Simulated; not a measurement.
# ZnSnN2 (wurtzite-type ZnSnN2, cations shuffled on the ordered cell's sites): relaxing cell and atoms and single point, part 2 of 2

Aim: for ZnSnN2 (wurtzite-type ZnSnN2, cations shuffled on the ordered cell's sites), 2 runs in a chain (relaxing cell and atoms and single point).

DFT PBEsol, scalar-relativistic, plane waves, PAW, and further levels as typed in the inputs. Earlier steps stand in the parts before.

### Step 3. Single point: PBE, mesh 3×5×6

It takes the final geometry of step 2.

input.yaml

```yaml
crystal:
  lattice:
    - [11.6810682542, -0.0144829067, -0.0015656732]
    - [-0.0083339058, 6.7579750018, 0.0016188054]
    - [-0.0007328666, 0.0013168175, 5.4826740415]
  atoms:
    - { symbol: Zn, position: [0.2932048712, 0.8836440994, 1.0057282444] }
    - { symbol: Zn, position: [0.1970532618, 0.1132114056, 0.5014390764] }
    - { symbol: Zn, position: [0.4520706073, 0.8648300233, 0.5048409556] }
    - { symbol: Zn, position: [0.046853889, 0.1226431641, 1.0152639521] }
    - { symbol: Zn, position: [0.9681631884, 0.3624063696, 0.4977110842] }
    - { symbol: Zn, position: [0.5404295418, 0.6330353246, 1.0129710172] }
    - { symbol: Zn, position: [0.7046118546, 0.6261833743, 0.5015975744] }
    - { symbol: Zn, position: [0.9662179002, 0.8909871138, 0.4935543744] }
    - { symbol: Sn, position: [0.4610183125, 0.3922086984, 0.4940036938] }
    - { symbol: Sn, position: [0.0396496074, 0.6270185963, 0.9996078425] }
    - { symbol: Sn, position: [0.2826928142, 0.3578521679, 0.9941257814] }
    - { symbol: Sn, position: [0.2084729123, 0.6452091957, 0.4874623701] }
    - { symbol: Sn, position: [0.7970111133, 0.8636707019, 1.0013705031] }
    - { symbol: Sn, position: [0.7140043427, 0.1247799409, 0.4866342231] }
    - { symbol: Sn, position: [0.7975305941, 0.3839778418, 1.0045355193] }
    - { symbol: Sn, position: [0.5310069404, 0.1068905614, 0.9964690103] }
    - { symbol: "N", position: [0.2910088109, 0.3780791189, 0.3778910751] }
    - { symbol: "N", position: [0.2091553774, 0.6247062631, 0.8737493085] }
    - { symbol: "N", position: [0.4564542634, 0.8616169271, 0.8715459153] }
    - { symbol: "N", position: [0.0410058204, 0.1270814272, 0.3715118825] }
    - { symbol: "N", position: [0.2946776012, 0.8869849164, 0.3719625891] }
    - { symbol: "N", position: [0.2056124212, 0.1134247338, 0.8685706435] }
    - { symbol: "N", position: [0.4579110539, 0.3738979386, 0.8798863238] }
    - { symbol: "N", position: [0.0394715254, 0.6260582949, 0.3785476263] }
    - { symbol: "N", position: [0.7933523692, 0.3809351015, 0.3829427875] }
    - { symbol: "N", position: [0.7049995405, 0.6225726861, 0.8751850673] }
    - { symbol: "N", position: [0.9598830563, 0.8788979262, 0.8676172995] }
    - { symbol: "N", position: [0.5411422043, 0.1269643822, 0.3797443527] }
    - { symbol: "N", position: [0.7919809654, 0.8698127394, 0.3798389994] }
    - { symbol: "N", position: [0.7080297092, 0.1242220532, 0.8758703591] }
    - { symbol: "N", position: [0.9604594764, 0.3717732182, 0.8706685485] }
    - { symbol: "N", position: [0.5448640538, 0.634423694, 0.3771600795] }
scf:
  occupations: { method: gaussian, width: 0.05 }
output:
  forces: false
  stress: false
  eigenvalues: true
kpoints:
  mp_grid: { grid: [3, 5, 6] }
hamiltonian:
  xc: pbe
```

Launch:

```bash
dft run input.yaml --threads 8 --pin off --max-ram 32768MiB --backend cpu --events-out ev --progress --plain --runs-dir out
```

What it wrote:

```text
Warning: RAYON_NUM_THREADS=8 ignored (pool sized by the plan → 8); use --threads N
Engine: dft, x86_64-unknown-linux-gnu
Pseudopotentials: kind: paw
Pseudopotential: Zn, paw, valence charge 12, recommended cutoff 420 eV (normal), Zn.paw
Pseudopotential: Sn, paw, valence charge 14, recommended cutoff 420 eV (normal), Sn.paw
Pseudopotential: N, paw, valence charge 5, recommended cutoff 420 eV (normal), N.paw
Functional definition: PBE
  parameter kappa = 0.804
  parameter beta = 0.06672455060314922
  exchange = pbe_x(kappa = kappa, mu = beta*pi^2/3)
  correlation = pbe_c(beta = beta)
Crystal: 32 atoms, lattice volume = 432.804 Å³
Basis set: ecut = 420 eV, 8493 PW (Γ)
Bands: 176, of which v1, the nominal top of the filled ones, is band 144 counted from 1 (143 counted from 0)
Symmetry: 1 space group operations
Space group: P1 (ITA 1), of the structure as read, at distance tolerance 7.6e-5 Å
k-points: 46 of 90 (time reversal used)
Non-local potential: Zn, projectors of the file, l = 0: 2, l = 1: 2, l = 2: 3, l = 3: 1
Non-local potential: Sn, projectors of the file, l = 0: 2, l = 1: 2, l = 2: 2, l = 3: 2
Non-local potential: N, projectors of the file, l = 0: 2, l = 1: 2, l = 2: 1
PAW form: soft (Blöchl's): semilocal exchange-correlation on the pseudo side does not see the compensation charge
PAW one-centre angular grid: Zn, 590 points (default); XC on 64 Gauss nodes
PAW one-centre angular grid: Sn, 590 points (default); XC on 64 Gauss nodes
PAW one-centre angular grid: N, 110 points (default); XC on 64 Gauss nodes
Initial density: superposition of atomic densities (neutral atoms: chi_scale 0, normalization atom), corrected by the library's trained network
Initial wavefunctions: pseudopotential atomic-orbital guess
Functional: x = pbe(κ = 0.804, μ = 0.2195149727645171), c = pbe(β = 0.06672455060314922)
SCF iter   1: F=—  HF=-80884.695645 eV  |F-HF|=—  |Δ(HF+E_count)|=         —  Δρ=3.63e-3  dr2=1.79e-1  ethr=1.77e-3  ⟨swp⟩=6.0  Hψ=34431  notcnv=0  defer=439
preconditioner: auto → Resta (q_TF=auto, 2.549 Å⁻¹)  ε∞=5.0  [insulator: Δε(μ)=0.063 eV  Ē_g=15.061 eV  σ=0.050 eV  W_gap=0.59  n_scr=128 (ndim 8)  ℏωp=30.3 eV  f_vac=0.010  D(μ)=0.60/eV (n_scr^D=0)  ε∞_Penn≈5.0]
SCF iter   2: F=—  HF=-80884.681109 eV  |F-HF|=—  |Δ(HF+E_count)|=   1.45e-2  Δρ=1.69e-3  dr2=5.30e-2  ethr=6.23e-5  ⟨swp⟩=1.0  Hψ=9339  notcnv=0  defer=884
SCF iter   3: F=—  HF=-80884.674564 eV  |F-HF|=—  |Δ(HF+E_count)|=   6.54e-3  Δρ=8.25e-4  dr2=3.71e-3  ethr=1.84e-5  ⟨swp⟩=2.0  Hψ=9682  notcnv=0  defer=424
automatic band count: iteration 3 solves 166 bands in place of 176: the levels show a gap, and the empty bands left out lie too high to hold charge; the band table lists the bands solved (type scf.n_extra_bands for more)
SCF iter   4: F=—  HF=-80884.673504 eV  |F-HF|=—  |Δ(HF+E_count)|=   1.06e-3  Δρ=3.99e-4  dr2=5.46e-4  ethr=1.29e-6  ⟨swp⟩=2.0  Hψ=11004  notcnv=0  defer=424
SCF iter   5: F=—  HF=-80884.673353 eV  |F-HF|=—  |Δ(HF+E_count)|=   1.51e-4  Δρ=1.04e-4  dr2=6.99e-5  ethr=1.90e-7  ⟨swp⟩=2.0  Hψ=10694  notcnv=0  defer=424
SCF iter   6: F=—  HF=-80884.673231 eV  |F-HF|=—  |Δ(HF+E_count)|=   1.22e-4  Δρ=2.98e-5  dr2=5.28e-6  ethr=2.43e-8  ⟨swp⟩=2.0  Hψ=11993  notcnv=0  defer=672
SCF iter   7: F=—  HF=-80884.673232 eV  |F-HF|=—  |Δ(HF+E_count)|=   1.12e-6  Δρ=1.15e-5  dr2=5.65e-7  ethr=1.83e-9  ⟨swp⟩=2.0  Hψ=13576  notcnv=0  defer=672
SCF iter   8: F=—  HF=-80884.673232 eV  |F-HF|=—  |Δ(HF+E_count)|=   4.71e-7  Δρ=1.09e-5  dr2=3.04e-7  ethr=3.47e-11  ⟨swp⟩=10.0  Hψ=26035  notcnv=0
SCF iter   9: F=-80884.673232 eV  HF=-80884.673232 eV  |F-HF|=3.97e-9  |Δ(HF+E_count)|=   1.65e-7  Δρ=2.22e-6  dr2=2.24e-8  ethr=3.47e-11  ⟨swp⟩=1.7  Hψ=18720  notcnv=0
SCF 1 converged in 9 iterations: F = -80884.673232 eV  dr2 = 2.24e-8
SCF converged after 9 iterations
Free energy (F): -80884.673232 eV
Harris-Foulkes:  -80884.673232 eV  (|F-HF|=3.97e-9)
Internal energy: -80884.672355 eV  (E = F + TS)
E sigma→0 (E₀):  -80884.672794 eV
Entropy (-TS):   -0.000877 eV (-0.027 meV/atom)
Fermi energy:    10.549521 eV
--- Per-component energies (eV) ---
  E_band       = -17.308057
  E_kinetic    = 4626.354275
  E_local      = -22718.952799  (includes V_loc(G=0)·N_el)
  E_nonlocal   = 5412.608742
  E_hartree    = 10729.784458
  E_xc         = -5103.896530
  E_vxc        = -2391.092864  (∫ρ·V_xc dr)
  E_paw        = -49803.160645  (= ΣΔE_a)
  E_vpaw       = -6405.788218  (= ΣTr[D̂ρ^β])
  E_aug_tail   = -0.001434  (compensation charges beyond the density's cutoff)
  E_ewald      = -24027.408423
  E_smearing   = -0.000877  (= −TS)
  E_closure    = 0.000000  (closes the sum)
  Σ components = -80884.673232   (vs F -80884.673232, Δ=0.00e0)
--- Band table (eV; the first three rows and the last of 46) ---
  k-point 0: bands = ["-11.9540", "-11.8657", "-11.8245", "-11.7839", "-11.7398", "-11.7225", "-11.7104", "-11.6667", "-11.6410", "-11.6218", "-11.5994", "-11.5889", "-11.5690", "-11.5659", "-11.5370", "-11.5214", "-11.4802", "-11.4734", "-11.4608", "-11.4532", "-11.4384", "-11.4373", "-11.3861", "-11.3726", "-11.3553", "-11.3322", "-11.2956", "-11.2851", "-11.2800", "-11.2496", "-11.2130", "-11.1889", "-11.1813", "-11.1248", "-11.1075", "-11.0862", "-11.0787", "-11.0389", "-10.9460", "-10.9354", "-6.4202", "-5.6603", "-5.3019", "-4.3684", "-4.2627", "-4.1642", "-4.0956", "-3.8682", "-3.7469", "-3.5753", "-3.4973", "-3.3855", "-3.3783", "-3.1730", "-3.0087", "-2.4822", "1.8538", "2.2508", "2.4369", "2.5905", "2.6953", "3.3234", "3.6592", "3.7396", "3.9161", "3.9828", "4.0172", "4.1359", "4.1831", "4.2287", "4.2790", "4.3140", "4.3422", "4.3928", "4.3988", "4.4578", "4.4871", "4.5136", "4.5228", "4.5496", "4.5984", "4.6106", "4.6461", "4.6771", "4.6873", "4.7250", "4.7403", "4.8027", "4.8310", "4.8821", "4.9509", "4.9647", "4.9991", "5.0121", "5.0455", "5.0641", "5.0770", "5.0950", "5.1425", "5.1684", "5.1923", "5.2565", "5.2662", "5.3171", "5.3538", "5.4517", "5.5439", "5.5917", "5.6769", "5.7662", "5.8304", "6.0104", "6.0430", "6.0667", "6.2007", "6.4455", "6.5331", "6.6071", "6.7310", "6.8705", "6.8984", "7.1068", "7.2772", "7.4483", "7.6057", "7.7705", "7.8968", "7.9794", "8.1196", "8.2235", "8.3261", "8.3986", "8.4655", "8.7618", "8.9554", "9.0451", "9.1492", "9.2330", "9.3483", "9.6549", "9.7198", "9.7932", "10.4196", "10.4423", "10.5601", "11.8092", "12.0305", "12.2106", "13.0889", "13.1794", "13.3670", "13.4733", "13.6563", "14.0640", "14.1964", "14.4131", "14.5019", "14.6479", "14.7622", "15.0386", "15.2085", "15.3421", "15.5012", "15.5943", "15.7673", "16.1185"]
  k-point 1: bands = ["-11.9460", "-11.8630", "-11.8229", "-11.7814", "-11.7443", "-11.7245", "-11.7135", "-11.6645", "-11.6384", "-11.6222", "-11.6010", "-11.5868", "-11.5701", "-11.5651", "-11.5365", "-11.5217", "-11.4783", "-11.4735", "-11.4623", "-11.4519", "-11.4404", "-11.4346", "-11.3863", "-11.3736", "-11.3543", "-11.3343", "-11.2952", "-11.2842", "-11.2798", "-11.2500", "-11.2131", "-11.1908", "-11.1814", "-11.1276", "-11.1028", "-11.0914", "-11.0747", "-11.0400", "-10.9475", "-10.9365", "-6.3271", "-5.5750", "-5.2322", "-4.4851", "-4.3045", "-4.1291", "-4.1201", "-3.9114", "-3.8497", "-3.6192", "-3.5004", "-3.4226", "-3.4088", "-3.1882", "-3.0281", "-2.4964", "1.9968", "2.2046", "2.2783", "2.5140", "2.6337", "3.2016", "3.5518", "3.7201", "3.8635", "3.9834", "4.0669", "4.1685", "4.2042", "4.2488", "4.2935", "4.3099", "4.3585", "4.3817", "4.4291", "4.4579", "4.4780", "4.4953", "4.5204", "4.5530", "4.5738", "4.6202", "4.6291", "4.6772", "4.6958", "4.7273", "4.7593", "4.7809", "4.8317", "4.8733", "4.9100", "4.9461", "4.9546", "5.0017", "5.0142", "5.0731", "5.1048", "5.1176", "5.1606", "5.2027", "5.2244", "5.2522", "5.2792", "5.3320", "5.3674", "5.4606", "5.5372", "5.6810", "5.6990", "5.7871", "5.9112", "6.0312", "6.1584", "6.2217", "6.4500", "6.5167", "6.6585", "6.7749", "6.8395", "6.9224", "6.9919", "7.1396", "7.3082", "7.4988", "7.6803", "7.8318", "7.9800", "8.0673", "8.1079", "8.2922", "8.3389", "8.4613", "8.5294", "8.6637", "8.8432", "8.9773", "9.0819", "9.2205", "9.2356", "9.5381", "9.6528", "9.9313", "10.3777", "10.5034", "10.8025", "11.8461", "12.0425", "12.2352", "12.7796", "12.8777", "13.1008", "13.4608", "13.6728", "13.9459", "14.1295", "14.3560", "14.5345", "14.7160", "14.9324", "15.0325", "15.2171", "15.3821", "15.4587", "15.5447", "15.8094", "16.0229"]
  k-point 2: bands = ["-11.9277", "-11.8577", "-11.8199", "-11.7766", "-11.7586", "-11.7278", "-11.7146", "-11.6624", "-11.6321", "-11.6226", "-11.6043", "-11.5852", "-11.5717", "-11.5640", "-11.5373", "-11.5175", "-11.4787", "-11.4731", "-11.4631", "-11.4506", "-11.4421", "-11.4308", "-11.3868", "-11.3753", "-11.3526", "-11.3386", "-11.2941", "-11.2820", "-11.2794", "-11.2518", "-11.2131", "-11.1937", "-11.1831", "-11.1309", "-11.0984", "-11.0933", "-11.0720", "-11.0419", "-10.9503", "-10.9391", "-6.0670", "-5.3435", "-5.0817", "-4.8546", "-4.4283", "-4.2696", "-4.0535", "-4.0282", "-3.9150", "-3.6745", "-3.5298", "-3.5053", "-3.4185", "-3.2100", "-3.0814", "-2.5281", "2.0186", "2.0790", "2.1030", "2.5118", "2.7295", "3.0064", "3.2514", "3.3897", "3.9622", "4.0049", "4.0619", "4.1428", "4.1710", "4.2175", "4.2507", "4.2962", "4.3625", "4.3979", "4.4182", "4.4503", "4.4726", "4.5087", "4.5283", "4.5628", "4.5946", "4.6039", "4.6466", "4.6540", "4.6980", "4.7358", "4.7710", "4.7847", "4.8296", "4.8859", "4.9166", "4.9395", "4.9800", "5.0011", "5.0640", "5.1133", "5.1260", "5.1438", "5.1716", "5.2354", "5.2469", "5.2710", "5.3142", "5.3696", "5.4201", "5.5135", "5.5974", "5.7407", "5.8299", "5.9032", "6.0723", "6.2962", "6.3762", "6.5510", "6.6487", "6.7185", "6.8075", "6.9415", "7.0538", "7.1332", "7.1925", "7.3090", "7.4086", "7.5747", "7.7307", "7.9197", "7.9978", "8.1120", "8.2014", "8.3182", "8.4218", "8.4412", "8.5888", "8.6719", "8.7292", "8.9055", "9.0795", "9.1591", "9.3140", "9.4516", "9.5411", "9.8433", "10.2457", "10.3663", "11.2913", "11.9257", "12.0726", "12.3118", "12.4674", "12.6578", "12.9035", "13.3490", "13.4934", "13.6817", "13.9185", "14.2385", "14.3817", "14.5929", "14.7295", "14.9292", "15.1677", "15.2494", "15.4795", "15.6096", "15.7763", "15.8775"]
  k-point 45: bands = ["-11.9420", "-11.8619", "-11.8247", "-11.7811", "-11.7438", "-11.7178", "-11.7074", "-11.6633", "-11.6378", "-11.6233", "-11.5986", "-11.5865", "-11.5704", "-11.5659", "-11.5443", "-11.5227", "-11.4881", "-11.4736", "-11.4572", "-11.4529", "-11.4395", "-11.4343", "-11.3877", "-11.3780", "-11.3539", "-11.3339", "-11.2947", "-11.2845", "-11.2796", "-11.2500", "-11.2141", "-11.1911", "-11.1815", "-11.1276", "-11.1028", "-11.0916", "-11.0748", "-11.0400", "-10.9475", "-10.9365", "-6.2460", "-5.6930", "-4.9292", "-4.7549", "-4.4019", "-4.2559", "-4.0221", "-3.8741", "-3.7854", "-3.6689", "-3.5353", "-3.4663", "-3.3398", "-3.2086", "-3.0049", "-2.5009", "2.0444", "2.2574", "2.4830", "2.5331", "2.8041", "3.0404", "3.5717", "3.7492", "3.8443", "3.9979", "4.0328", "4.1425", "4.1840", "4.2382", "4.2886", "4.3001", "4.3321", "4.3761", "4.4107", "4.4324", "4.4435", "4.4964", "4.5224", "4.5549", "4.6036", "4.6334", "4.6638", "4.6960", "4.7218", "4.7385", "4.7629", "4.8014", "4.8474", "4.8817", "4.9101", "4.9671", "4.9799", "5.0222", "5.0462", "5.0774", "5.1016", "5.1308", "5.1636", "5.1796", "5.2350", "5.2561", "5.3391", "5.3544", "5.4591", "5.4819", "5.5498", "5.5937", "5.6917", "5.8113", "5.9389", "6.1507", "6.1957", "6.2779", "6.4098", "6.5031", "6.5364", "6.6576", "6.7136", "6.8925", "7.1743", "7.2376", "7.3402", "7.3946", "7.5603", "7.6994", "7.8059", "7.8954", "8.0338", "8.1236", "8.3062", "8.3929", "8.4808", "8.7342", "8.7481", "8.8956", "8.9166", "9.0601", "9.1990", "9.3614", "9.6264", "10.1261", "10.2215", "10.2864", "11.2029", "11.7130", "12.5186", "12.6372", "12.7859", "13.1515", "13.2654", "13.5231", "13.8118", "13.9958", "14.2698", "14.4066", "14.5503", "14.6787", "14.9836", "15.1578", "15.3581", "15.5396", "15.5895", "15.7116", "15.9031", "16.0972"]
```

Run time: 44 s. Hardware: 8 threads of Intel Xeon Platinum 8375C at 2.90GHz (Ice Lake), shared host; peak memory 4.6 GiB.

### Step 4. The runs side by side

This closing draws on all 2 parts.

| step | level | k mesh | volume (Å³/atom) | pressure (GPa) | energy (eV) | gap on the mesh (eV) | time |
| --- | --- | --- | --- | --- | --- | --- | --- |
| 2 | PBEsol | 2×3×4 | 13.53 | 0.0 | -79899.494 | 0.07 | 2.7 min |
| 3 | PBE | 3×5×6 | 13.53 | n/a | -80884.673 | 0.06 | 44 s |

Totals of different systems or levels have different zeros; only balanced differences at one level mean anything.

| quantity | value |
| --- | --- |
| relaxed cell, step 2 | a = 5.483 Å, b = 6.758 Å, c = 11.681 Å, α = 89.86°, β = 89.98°, γ = 89.97° |

The rows set the runs side by side; convergence of the settings was not tested in this session.
